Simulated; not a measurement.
# HfMoC2: what a guessed cell relaxes into

Aim: relax a trial structure of HfMoC2 and see where it ends.

Program: an electronic-structure code. Level of theory: DFT PBE, scalar-relativistic, plane waves, PAW. These are calculated values, not measurements.

### Step 1. The starting structure

It takes space group Pmmm (No. 47, orthorhombic). The conventional cell has a = 3.076 Å, b = 3.820 Å, c = 5.836 Å, α = 90.00°, β = 90.00°, γ = 90.00°. Hf (site symmetry mmm) is surrounded by 2 C at 1.55 Å. Mo (site symmetry mmm) is surrounded by 4 C at 2.06 Å. C (site symmetry mm2) is surrounded by 1 Hf at 1.55 Å and 2 Mo at 2.06 Å.

Coordinates:

```cif
data_structure
_symmetry_space_group_name_H-M 'Pmmm'
_symmetry_Int_Tables_number 47
_cell_length_a 3.0758
_cell_length_b 3.8199
_cell_length_c 5.8357
_cell_angle_alpha 90.000
_cell_angle_beta 90.000
_cell_angle_gamma 90.000
_cell_volume 68.56
loop_
_atom_site_label
_atom_site_type_symbol
_atom_site_symmetry_multiplicity
_atom_site_Wyckoff_symbol
_atom_site_fract_x
_atom_site_fract_y
_atom_site_fract_z
_atom_site_occupancy
Hf1 Hf 1 f 0.50000 0.50000 0.00000 1
Mo1 Mo 1 g 0.00000 0.50000 0.50000 1
C1 C 2 t 0.50000 0.50000 0.26563 1
```

The cell is invented: random cell by space group and Wyckoff sites (Pmmm, No. 47). The dimensions are guesses.

### Step 2. Probe: one point on a coarse mesh

input.yaml reads:

```yaml
crystal:
  lattice:
    - [3.07577911, 0.0, 0.0]
    - [0.0, 3.81988625, 0.0]
    - [0.0, 0.0, 5.83569256]
  atoms:
    - { symbol: Hf, position: [0.5, 0.5, 0.0] }
    - { symbol: Mo, position: [0.0, 0.5, 0.5] }
    - { symbol: C, position: [0.5, 0.5, 0.26562786] }
    - { symbol: C, position: [0.5, 0.5, 0.73437214] }
basis:
  ecutwfc: 420
kpoints:
  mp_grid: { grid: [6, 4, 4] }
hamiltonian:
  xc: pbe
scf:
  occupations: { method: gaussian, width: 0.1 }
  lower_state_search: "off"
output:
  forces: true
  stress: true
  eigenvalues: true
```

Command:

```console
$ dft run input.yaml --threads 1 --pin off --max-ram 2560MiB --backend cpu --events-out ev --progress --plain --runs-dir out
```

Standard output, cut to the lines that bear on the results:

```text
Warning: RAYON_NUM_THREADS=1 ignored (pool sized by the plan → 1); use --threads N
[...]
Pseudopotentials: kind: paw
Pseudopotential: Hf, paw, valence charge 26, recommended cutoff 420 eV (normal), Hf.paw
Pseudopotential: Mo, paw, valence charge 14, recommended cutoff 420 eV (normal), Mo.paw
Pseudopotential: C, paw, valence charge 4, recommended cutoff 420 eV (normal), C.paw
Functional definition: PBE
[...]
Crystal: 4 atoms, lattice volume = 68.564 Å³
Basis set: ecut = 420 eV, 1341 PW (Γ), exchange–correlation on 48×54×80 points (8 copies of the dense FFT grid, shifted against one another)
Bands: 29, of which v1, the nominal top of the filled ones, is band 24 counted from 1 (23 counted from 0)
Symmetry: 8 space group operations
[...]
SCF converged after 10 iterations
Free energy (F): -21165.710867 eV
[...]
E sigma→0 (E₀):  -21165.698440 eV
Entropy (-TS):   -0.024855 eV (-6.214 meV/atom)
Fermi energy:    12.082786 eV
[...]
--- Forces (eV/Å), atoms counted from 1 ---
  atom   1  Hf     0.00000000     0.00000000     0.00000000
  atom   2  Mo    -0.00000000     0.00000000     0.00000000
  atom   3  C      0.00000000     0.00000000    16.03758919
  atom   4  C      0.00000000     0.00000000   -16.03758919
[...]
--- Stress (GPa, compression-positive) ---
        6.932370       0.000000       0.000000
        0.000000      -7.604370       0.000000
        0.000000       0.000000     119.181362
  P = ⅓ Tr σ = 39.5031 GPa (395.031 kbar)
--- Band table (eV; the first three rows and the last of 36) ---
[...]
```

It took 4.7 s on 1 thread of AMD EPYC 7R43 (Zen 3), shared host; peak memory 0.43 GiB.

The probe gives pressure 39.5 GPa, largest force 16.04 eV/Å, gap on this mesh none (metal). A guess like this is first relaxed loosely on the coarse mesh.

### Step 3. Coarse relaxation

Changes to input.yaml since step 2:

```diff
@@ -23 +23,6 @@
   eigenvalues: true
+relax:
+  adjacent_minimum: "off"
+  f_tol: 0.04
+  max_steps: 70
+  cell: { stress_tol: 0.4 }
```

Command:

```console
$ dft run input.yaml --threads 1 --pin off --max-ram 2560MiB --backend cpu --events-out ev --progress --plain --runs-dir out
```

Standard output:

```text
Warning: RAYON_NUM_THREADS=1 ignored (pool sized by the plan → 1); use --threads N
Engine: dft, x86_64-unknown-linux-gnu
[... 5 set-up lines as earlier in the session ...]
  parameter kappa = 0.804
  parameter beta = 0.06672455060314922
  exchange = pbe_x(kappa = kappa, mu = beta*pi^2/3)
  correlation = pbe_c(beta = beta)
Crystal: 4 atoms, lattice volume = 68.564 Å³
Basis set: ecut = 420 eV, 1341 PW (Γ), exchange–correlation on 48×54×80 points (8 copies of the dense FFT grid, shifted against one another)
Bands: 29, of which v1, the nominal top of the filled ones, is band 24 counted from 1 (23 counted from 0)
[... 1 set-up line as earlier in the session ...]
Space group: Pmmm (ITA 47), of the structure as read, at distance tolerance 4.1e-5 Å
k-points: 36 of 96
Non-local potential: Hf, projectors of the file, l = 0: 3, l = 1: 2, l = 2: 2, l = 3: 3
Non-local potential: Mo, projectors of the file, l = 0: 3, l = 1: 2, l = 2: 2, l = 3: 1
Non-local potential: C, projectors of the file, l = 0: 2, l = 1: 2, l = 2: 1
PAW form: soft (Blöchl's): semilocal exchange-correlation on the pseudo side does not see the compensation charge
PAW one-centre angular grid: Hf, 590 points (default); XC on 64 Gauss nodes
PAW one-centre angular grid: Mo, 590 points (default); XC on 64 Gauss nodes
PAW one-centre angular grid: C, 110 points (default); XC on 64 Gauss nodes
Initial density: superposition of atomic densities (neutral atoms: chi_scale 0, normalization atom), corrected by the library's trained network
Initial wavefunctions: pseudopotential atomic-orbital guess
Functional: x = pbe(κ = 0.804, μ = 0.2195149727645171), c = pbe(β = 0.06672455060314922)
SCF iter   1: F=—  HF=-21167.185861 eV  |F-HF|=—  |Δ(HF+E_count)|=         —  Δρ=6.58e-2  dr2=1.43e1  ethr=1.77e-3  ⟨swp⟩=5.5  Hψ=4199  notcnv=0
preconditioner: auto → LDOS  [metal: Δε(μ)=0.039 eV  Ē_g=9.476 eV  σ=0.100 eV  W_gap=0.22  n_scr=16 (ndim 8)  ℏωp=25.4 eV  f_vac=0.054  D(μ)=3.71/eV (n_scr^D=36)  β→1.0]
SCF iter   2: F=—  HF=-21166.212754 eV  |F-HF|=—  |Δ(HF+E_count)|=   9.73e-1  Δρ=4.70e-2  dr2=4.72e0  ethr=1.77e-3  ⟨swp⟩=3.0  Hψ=2440  notcnv=0  defer=16
SCF iter   3: F=—  HF=-21165.715795 eV  |F-HF|=—  |Δ(HF+E_count)|=   4.97e-1  Δρ=8.94e-3  dr2=4.67e-2  ethr=1.77e-3  ⟨swp⟩=2.7  Hψ=2114  notcnv=0  defer=11
SCF iter   4: F=—  HF=-21165.710236 eV  |F-HF|=—  |Δ(HF+E_count)|=   5.56e-3  Δρ=2.82e-3  dr2=6.00e-3  ethr=9.72e-5  ⟨swp⟩=2.1  Hψ=1951  notcnv=0  defer=9
SCF iter   5: F=—  HF=-21165.710754 eV  |F-HF|=—  |Δ(HF+E_count)|=   5.18e-4  Δρ=1.17e-3  dr2=2.17e-3  ethr=1.25e-5  ⟨swp⟩=2.0  Hψ=1602  notcnv=0  defer=9
SCF iter   6: F=—  HF=-21165.710959 eV  |F-HF|=—  |Δ(HF+E_count)|=   2.05e-4  Δρ=5.97e-4  dr2=2.63e-4  ethr=4.52e-6  ⟨swp⟩=2.1  Hψ=1638  notcnv=0  defer=9
SCF iter   7: F=—  HF=-21165.710841 eV  |F-HF|=—  |Δ(HF+E_count)|=   1.17e-4  Δρ=2.34e-4  dr2=2.81e-5  ethr=5.48e-7  ⟨swp⟩=2.0  Hψ=1878  notcnv=0  defer=9
SCF iter   8: F=—  HF=-21165.710864 eV  |F-HF|=—  |Δ(HF+E_count)|=   2.24e-5  Δρ=8.19e-5  dr2=2.66e-6  ethr=5.86e-8  ⟨swp⟩=2.0  Hψ=1257  notcnv=0  defer=9
SCF iter   9: F=—  HF=-21165.710867 eV  |F-HF|=—  |Δ(HF+E_count)|=   3.20e-6  Δρ=2.64e-5  dr2=3.52e-7  ethr=5.55e-9  ⟨swp⟩=2.0  Hψ=1668  notcnv=0  defer=9
SCF iter  10: F=-21165.710867 eV  HF=-21165.710867 eV  |F-HF|=1.64e-8  |Δ(HF+E_count)|=   3.58e-7  Δρ=6.49e-6  dr2=1.86e-8  ethr=2.08e-10  ⟨swp⟩=6.1  Hψ=4180  notcnv=0
SCF 1 converged in 10 iterations: F = -21165.710867 eV  dr2 = 1.86e-8
relax step   1: F+E_penalty+E_count = -21165.71086738 eV  Δ(F+E_penalty+E_count) = +0.000e0 eV  max|allowed force component| = 1.604e1 eV/Å  Δτ_max = 0.0000 Å  P = +39.503 GPa  Ω = 68.564 Å³  (10 SCF iters, dr2 threshold 1.00e-7 eV, accepted)
Crystal: 4 atoms, lattice volume = 69.685 Å³
Basis set: ecut = 420 eV, 1335 PW (Γ), exchange–correlation on 48×54×80 points (8 copies of the dense FFT grid, shifted against one another)
Initial density: handed on by an earlier stage of this run
Initial wavefunctions: those handed on with the density
iter 1 solved again at ethr=1.98e-3 eV; its pass at ethr=3.10e-3 eV (dr2=9.51e-1 eV) is discarded
SCF iter   1: F=—  HF=-21169.912957 eV  |F-HF|=—  |Δ(HF+E_count)|=         —  Δρ=3.05e-2  dr2=9.53e-1  ethr=1.98e-3  ⟨swp⟩=1.0  Hψ=7049  notcnv=0
preconditioner: auto → Kerker (q_TF=auto, 2.564 Å⁻¹)  [metal: Δε(μ)=0.027 eV  Ē_g=9.193 eV  σ=0.100 eV  W_gap=0.15  n_scr=16 (ndim 8)  ℏωp=25.2 eV  f_vac=0.000  D(μ)=3.84/eV (n_scr^D=38)]
SCF iter   2: F=—  HF=-21169.770108 eV  |F-HF|=—  |Δ(HF+E_count)|=   1.43e-1  Δρ=1.69e-2  dr2=3.24e-1  ethr=1.98e-3  ⟨swp⟩=2.6  Hψ=1198  notcnv=0
SCF iter   3: F=—  HF=-21169.700456 eV  |F-HF|=—  |Δ(HF+E_count)|=   6.97e-2  Δρ=2.65e-3  dr2=4.15e-3  ethr=6.75e-4  ⟨swp⟩=2.9  Hψ=1661  notcnv=0
SCF iter   4: F=—  HF=-21169.700721 eV  |F-HF|=—  |Δ(HF+E_count)|=   2.65e-4  Δρ=1.76e-3  dr2=2.72e-3  ethr=8.64e-6  ⟨swp⟩=3.0  Hψ=2511  notcnv=0
SCF iter   5: F=—  HF=-21169.698337 eV  |F-HF|=—  |Δ(HF+E_count)|=   2.38e-3  Δρ=6.19e-4  dr2=5.70e-4  ethr=5.66e-6  ⟨swp⟩=3.0  Hψ=2112  notcnv=0
SCF iter   6: F=—  HF=-21169.698338 eV  |F-HF|=—  |Δ(HF+E_count)|=   9.76e-7  Δρ=2.32e-4  dr2=7.51e-5  ethr=1.19e-6  ⟨swp⟩=1.5  Hψ=1103  notcnv=0
SCF iter   7: F=—  HF=-21169.698373 eV  |F-HF|=—  |Δ(HF+E_count)|=   3.48e-5  Δρ=6.65e-5  dr2=4.19e-6  ethr=1.56e-7  ⟨swp⟩=2.0  Hψ=1696  notcnv=0
SCF iter   8: F=—  HF=-21169.698371 eV  |F-HF|=—  |Δ(HF+E_count)|=   2.12e-6  Δρ=2.79e-5  dr2=1.05e-6  ethr=8.72e-9  ⟨swp⟩=3.1  Hψ=2144  notcnv=0
SCF iter   9: F=-21169.698371 eV  HF=-21169.698371 eV  |F-HF|=3.01e-8  |Δ(HF+E_count)|=   8.10e-8  Δρ=1.08e-5  dr2=8.99e-8  ethr=8.33e-10  ⟨swp⟩=7.6  Hψ=5516  notcnv=0
SCF 2 converged in 9 iterations: F = -21169.698371 eV  dr2 = 8.99e-8
relax step   2: F+E_penalty+E_count = -21169.69837104 eV  Δ(F+E_penalty+E_count) = -3.988e0 eV  max|allowed force component| = 8.673e0 eV/Å  Δτ_max = 0.0926 Å  P = +19.272 GPa  Ω = 69.685 Å³  energy of the carried Pulay correction = -2.328e-3 eV  (9 SCF iters, dr2 threshold 4.00e-7 eV, accepted)
Crystal: 4 atoms, lattice volume = 69.217 Å³
Basis set: ecut = 420 eV, 1345 PW (Γ), exchange–correlation on 48×54×80 points (8 copies of the dense FFT grid, shifted against one another)
iter 1 solved again at ethr=1.37e-3 eV; its pass at ethr=3.10e-3 eV (dr2=6.58e-1 eV) is discarded
SCF iter   1: F=—  HF=-21172.093922 eV  |F-HF|=—  |Δ(HF+E_count)|=         —  Δρ=2.41e-2  dr2=6.58e-1  ethr=1.37e-3  ⟨swp⟩=1.4  Hψ=7321  notcnv=0
preconditioner: auto → Kerker (q_TF=auto, 2.567 Å⁻¹)  [metal: Δε(μ)=0.039 eV  Ē_g=9.080 eV  σ=0.100 eV  W_gap=0.21  n_scr=16 (ndim 8)  ℏωp=25.2 eV  f_vac=0.000  D(μ)=4.12/eV (n_scr^D=38)]
SCF iter   2: F=—  HF=-21172.016774 eV  |F-HF|=—  |Δ(HF+E_count)|=   7.71e-2  Δρ=1.34e-2  dr2=2.10e-1  ethr=1.37e-3  ⟨swp⟩=2.5  Hψ=1358  notcnv=0
SCF iter   3: F=—  HF=-21171.987356 eV  |F-HF|=—  |Δ(HF+E_count)|=   2.94e-2  Δρ=2.69e-3  dr2=3.09e-3  ethr=4.37e-4  ⟨swp⟩=2.3  Hψ=1877  notcnv=0
SCF iter   4: F=—  HF=-21171.983764 eV  |F-HF|=—  |Δ(HF+E_count)|=   3.59e-3  Δρ=1.80e-3  dr2=2.11e-3  ethr=6.44e-6  ⟨swp⟩=3.0  Hψ=2396  notcnv=0
SCF iter   5: F=—  HF=-21171.983234 eV  |F-HF|=—  |Δ(HF+E_count)|=   5.30e-4  Δρ=5.62e-4  dr2=3.48e-4  ethr=4.40e-6  ⟨swp⟩=2.1  Hψ=1778  notcnv=0
SCF iter   6: F=—  HF=-21171.983236 eV  |F-HF|=—  |Δ(HF+E_count)|=   1.69e-6  Δρ=2.27e-4  dr2=5.96e-5  ethr=7.25e-7  ⟨swp⟩=2.1  Hψ=1826  notcnv=0
SCF iter   7: F=—  HF=-21171.983231 eV  |F-HF|=—  |Δ(HF+E_count)|=   4.43e-6  Δρ=5.27e-5  dr2=3.32e-6  ethr=1.24e-7  ⟨swp⟩=2.2  Hψ=1679  notcnv=0
SCF iter   8: F=—  HF=-21171.983232 eV  |F-HF|=—  |Δ(HF+E_count)|=   5.85e-7  Δρ=2.23e-5  dr2=3.55e-7  ethr=8.33e-10  ⟨swp⟩=6.6  Hψ=6676  notcnv=0
SCF iter   9: F=-21171.983232 eV  HF=-21171.983232 eV  |F-HF|=2.68e-8  |Δ(HF+E_count)|=   7.00e-8  Δρ=7.10e-6  dr2=5.03e-8  ethr=7.39e-10  ⟨swp⟩=5.3  Hψ=4460  notcnv=0
SCF 3 converged in 9 iterations: F = -21171.983232 eV  dr2 = 5.03e-8
relax step   3: F+E_penalty+E_count = -21171.98323195 eV  Δ(F+E_penalty+E_count) = -2.285e0 eV  max|allowed force component| = 3.270e0 eV/Å  Δτ_max = 0.1161 Å  P = +9.970 GPa  Ω = 69.217 Å³  energy of the carried Pulay correction = -1.361e-3 eV  (9 SCF iters, dr2 threshold 4.00e-7 eV, accepted)
[... 14 lines left out ...]
relax step   4: F+E_penalty+E_count = -21172.75207200 eV  Δ(F+E_penalty+E_count) = -7.688e-1 eV  max|allowed force component| = 5.832e-1 eV/Å  Δτ_max = 0.0568 Å  P = +3.935 GPa  Ω = 68.239 Å³  energy of the carried Pulay correction = +6.825e-4 eV  (9 SCF iters, dr2 threshold 4.00e-7 eV, accepted)
[... 14 lines left out ...]
relax step   5: F+E_penalty+E_count = -21173.02020757 eV  Δ(F+E_penalty+E_count) = -2.681e-1 eV  max|allowed force component| = 2.893e-1 eV/Å  Δτ_max = 0.0038 Å  P = +1.010 GPa  Ω = 67.806 Å³  energy of the carried Pulay correction = +1.596e-3 eV  (9 SCF iters, dr2 threshold 4.00e-7 eV, accepted)
[... 15 lines left out ...]
relax step   6: F+E_penalty+E_count = -21173.09267781 eV  Δ(F+E_penalty+E_count) = -7.247e-2 eV  max|allowed force component| = 1.631e-1 eV/Å  Δτ_max = 0.0370 Å  P = -0.463 GPa  Ω = 67.166 Å³  energy of the carried Pulay correction = +2.957e-3 eV  (10 SCF iters, dr2 threshold 4.00e-7 eV, accepted)
[... 13 lines left out ...]
relax step   7: F+E_penalty+E_count = -21173.10472401 eV  Δ(F+E_penalty+E_count) = -1.205e-2 eV  max|allowed force component| = 2.861e-2 eV/Å  Δτ_max = 0.0121 Å  P = +0.041 GPa  Ω = 67.402 Å³  energy of the carried Pulay correction = +2.455e-3 eV  (8 SCF iters, dr2 threshold 4.00e-7 eV, accepted)
[... 12 lines left out ...]
relax step   8: F+E_penalty+E_count = -21173.16012188 eV  Δ(F+E_penalty+E_count) = -5.540e-2 eV  max|allowed force component| = 2.874e-2 eV/Å  Δτ_max = 0.0000 Å  P = +0.771 GPa  Ω = 67.402 Å³  stress off target by 2.66e0 GPa  SCF on the basis re-selected at this cell (its energy is not comparable with the rows above)  (7 SCF iters)
[... 13 lines left out ...]
relax step   9: F+E_penalty+E_count = -21173.16483639 eV  Δ(F+E_penalty+E_count) = -4.715e-3 eV  max|allowed force component| = 1.834e-2 eV/Å  Δτ_max = 0.0023 Å  P = -0.085 GPa  Ω = 67.531 Å³  energy of the carried Pulay correction = -2.879e-4 eV  (7 SCF iters, dr2 threshold 4.00e-7 eV, accepted)
iter 1 solved again at ethr=1.12e-7 eV; its pass at ethr=3.10e-3 eV (dr2=5.39e-5 eV) is discarded
SCF iter   1: F=—  HF=-21173.165076 eV  |F-HF|=—  |Δ(HF+E_count)|=         —  Δρ=3.89e-5  dr2=1.47e-7  ethr=1.12e-7  ⟨swp⟩=3.0  Hψ=6431  notcnv=0
preconditioner: auto → Kerker (q_TF=auto, 2.577 Å⁻¹)  [metal: Δε(μ)=0.034 eV  Ē_g=9.010 eV  σ=0.100 eV  W_gap=0.19  n_scr=16 (ndim 8)  ℏωp=25.6 eV  f_vac=0.000  D(μ)=7.98/eV (n_scr^D=114)]
SCF iter   2: F=—  HF=-21173.165083 eV  |F-HF|=—  |Δ(HF+E_count)|=   7.27e-6  Δρ=2.08e-5  dr2=5.41e-8  ethr=3.07e-10  ⟨swp⟩=2.1  Hψ=1936  notcnv=0
SCF iter   3: F=—  HF=-21173.165084 eV  |F-HF|=—  |Δ(HF+E_count)|=   7.67e-7  Δρ=1.04e-5  dr2=1.96e-8  ethr=1.13e-10  ⟨swp⟩=2.4  Hψ=1590  notcnv=0
SCF iter   4: F=—  HF=-21173.165084 eV  |F-HF|=—  |Δ(HF+E_count)|=   2.22e-7  Δρ=1.63e-6  dr2=2.60e-9  ethr=4.08e-11  ⟨swp⟩=2.0  Hψ=1354  notcnv=0
iter 5 did not close the SCF: its close was put off for the readings that it lacked (scf_convergence_deferred on its scf_iter line)
SCF iter   5: F=-21173.165084 eV  HF=-21173.165084 eV  |F-HF|=1.24e-10  |Δ(HF+E_count)|=   2.42e-9  Δρ=7.25e-7  dr2=7.18e-10  ethr=5.41e-12  ⟨swp⟩=2.2  Hψ=1344  notcnv=0
SCF iter   6: F=-21173.165084 eV  HF=-21173.165084 eV  |F-HF|=2.91e-11  |Δ(HF+E_count)|=  2.84e-10  Δρ=2.41e-7  dr2=4.11e-11  ethr=1.50e-12  ⟨swp⟩=2.6  Hψ=3658  notcnv=0
SCF 10 converged in 6 iterations: F = -21173.165084 eV  dr2 = 4.11e-11
relax step  10: F+E_penalty+E_count = -21173.16508387 eV  Δ(F+E_penalty+E_count) = -2.475e-4 eV  max|allowed force component| = 1.873e-2 eV/Å  Δτ_max = 0.0000 Å  P = -0.079 GPa  Ω = 67.531 Å³  stress off target by 2.10e-1 GPa  SCF on the basis re-selected at this cell (its energy is not comparable with the rows above)  (6 SCF iters)
basis re-selected at this cell: Δ(F+E_penalty+E_count) = -2.475e-4 eV, ΔP = +0.006 GPa vs the last step (what re-selecting the basis moved, of the pressure what is left beyond the Pulay correction that the steps carried, after the strain that the cell walked since its last selection, with what the two solves' SCF thresholds leave and, on support functions, any second-order correction that the steps lacked; it is no measure of the basis error at this ecutwfc). This SCF's stress stands 2.10e-1 GPa from its target on what of the cell is left free (relax.cell.stress_tol is 4.00e-1 GPa) and its largest allowed force component is 1.87e-2 eV/Å (relax.f_tol is 4.00e-2 eV/Å): within both
SCF converged after 6 iterations
Free energy (F): -21173.165084 eV
Harris-Foulkes:  -21173.165084 eV  (|F-HF|=2.91e-11)
Internal energy: -21173.125197 eV  (E = F + TS)
E sigma→0 (E₀):  -21173.145140 eV
Entropy (-TS):   -0.039887 eV (-9.972 meV/atom)
Fermi energy:    12.177756 eV
--- Per-component energies (eV) ---
  E_band       = -291.601464
  E_kinetic    = 1030.569990
  E_local      = -8011.340702  (includes V_loc(G=0)·N_el)
  E_nonlocal   = -1045.682390
  E_hartree    = 3537.891744
  E_xc         = -574.840016
  E_vxc        = -607.584516  (∫ρ·V_xc dr)
  E_paw        = -10325.773386  (= ΣΔE_a)
  E_vpaw       = 1266.652733  (= ΣTr[D̂ρ^β])
  E_aug_tail   = 0.000056  (compensation charges beyond the density's cutoff)
  E_ewald      = -5783.950493
  E_smearing   = -0.039887  (= −TS)
  E_closure    = 0.000000  (closes the sum)
  Σ components = -21173.165084   (vs F -21173.165084, Δ=0.00e0)
--- Forces (eV/Å), atoms counted from 1 ---
  atom   1  Hf     0.00000000     0.00000000     0.00000000
  atom   2  Mo     0.00000000     0.00000000     0.00000000
  atom   3  C      0.00000000     0.00000000    -0.01873018
  atom   4  C      0.00000000     0.00000000     0.01873018
  max |Σ_I F_I| component: 5.05e-29 eV/Å
--- Stress (GPa, compression-positive) ---
       -0.125292       0.000000       0.000000
        0.000000      -0.209508       0.000000
        0.000000       0.000000       0.097322
  P = ⅓ Tr σ = -0.0792 GPa (-0.792 kbar)
--- Band table (eV; the first three rows and the last of 36) ---
  k-point 0: bands = ["-49.6779", "-48.9348", "-23.0515", "-22.9549", "-22.8437", "-18.3206", "-18.2483", "-18.0418", "0.3124", "0.3257", "0.3468", "0.3829", "0.4106", "0.4319", "0.4714", "0.7336", "3.4253", "6.1550", "8.5902", "8.9412", "9.6547", "10.7588", "11.4526", "12.4939", "12.5958", "13.0696", "13.4649", "13.7121", "15.0322"]
  k-point 1: bands = ["-49.6779", "-48.9348", "-23.0514", "-22.9548", "-22.8437", "-18.3211", "-18.2483", "-18.0418", "0.3124", "0.3257", "0.3446", "0.3829", "0.3918", "0.4319", "0.4712", "0.9299", "2.9291", "6.7826", "8.6296", "8.8181", "9.6513", "10.8478", "11.3874", "11.4916", "12.6926", "13.1005", "13.5748", "13.7123", "15.6741"]
  k-point 2: bands = ["-49.6779", "-48.9348", "-23.0512", "-22.9548", "-22.8437", "-18.3217", "-18.2483", "-18.0419", "0.3124", "0.3257", "0.3423", "0.3822", "0.3829", "0.4319", "0.4711", "1.1992", "2.4301", "7.5285", "8.4993", "8.6708", "9.6666", "10.8775", "10.9592", "11.4686", "12.3751", "12.8156", "13.7124", "13.9960", "16.6798"]
  k-point 35: bands = ["-49.6186", "-48.8757", "-23.4300", "-23.0095", "-22.9550", "-18.6710", "-18.5721", "-18.2031", "0.3077", "0.3184", "0.3622", "0.3855", "0.4213", "0.4351", "0.4442", "2.2891", "4.5062", "7.5903", "7.9325", "8.8439", "10.4432", "11.1252", "11.3052", "11.6541", "12.0588", "12.5102", "13.7540", "14.5402", "16.5512"]
--- Relaxed structure (8 steps of the walk, 8 accepted, 2 SCFs on fresh bases) ---
  F+E_penalty+E_count = -21173.16508387 eV   max|allowed force component| = 1.873e-2 eV/Å   (the final SCF, on the basis selected at the relaxed cell)
  cell:  # Å, volume = 67.5305 Å³
    - [3.0032609513605615, 0.0, 0.0]
    - [0.0, 3.176661836530437, 0.0]
    - [0.0, 0.0, 7.078418145287131]
  atoms:
    - { symbol: Hf, position: [0.49999999999999994, 0.49999999999999994, 0.0] }
    - { symbol: Mo, position: [3.27755641485319e-35, 0.49999999999999994, 0.49999999999999994] }
    - { symbol: C, position: [0.49999999999999994, 0.49999999999999994, 0.305784972027292] }
    - { symbol: C, position: [0.49999999999999994, 0.49999999999999994, 0.6942150279727077] }
```

It took 49 s on 1 thread of AMD EPYC 7R43 (Zen 3), shared host; peak memory 0.46 GiB.

The steps of the relaxation:

| step | E - E(step 1) (eV/cell) | largest force component (eV/Å) | pressure (GPa) | volume (Å³) |
| --- | --- | --- | --- | --- |
| 1 | 0.0000 | 16.0376 | 39.50 | 68.56 |
| 2 | -3.9875 | 8.6733 | 19.27 | 69.69 |
| 3 | -6.2724 | 3.2705 | 9.97 | 69.22 |
| 4 | -7.0412 | 0.5832 | 3.93 | 68.24 |
| 5 | -7.3093 | 0.2893 | 1.01 | 67.81 |
| 6 | -7.3818 | 0.1631 | -0.46 | 67.17 |
| 7 | -7.3939 | 0.0286 | 0.04 | 67.40 |
| 8 | -7.4493 | 0.0287 | 0.77 | 67.40 |
| 9 | -7.4540 | 0.0183 | -0.09 | 67.53 |
| 10 | -7.4542 | 0.0187 | -0.08 | 67.53 |

Step 1 is the start. Steps 8, 10 each repeat the geometry before them on a plane-wave basis chosen anew, so the energy can jump there without any move.

|  | before | after | change |
| --- | --- | --- | --- |
| a (Å) | 3.076 | 3.003 | -2.4 % |
| b (Å) | 3.820 | 3.177 | -16.8 % |
| c (Å) | 5.836 | 7.078 | +21.3 % |
| volume (Å³/atom) | 17.14 | 16.88 | -1.5 % |
| shortest distance (Å) | 1.550 | 2.036 | +31.3 % |
| space group (0.01 Å) | Pmmm | Pmmm | same |

The run keeps the 8 symmetry operations of the start, so it could not have lowered the symmetry.

[end of part 1 of 3]
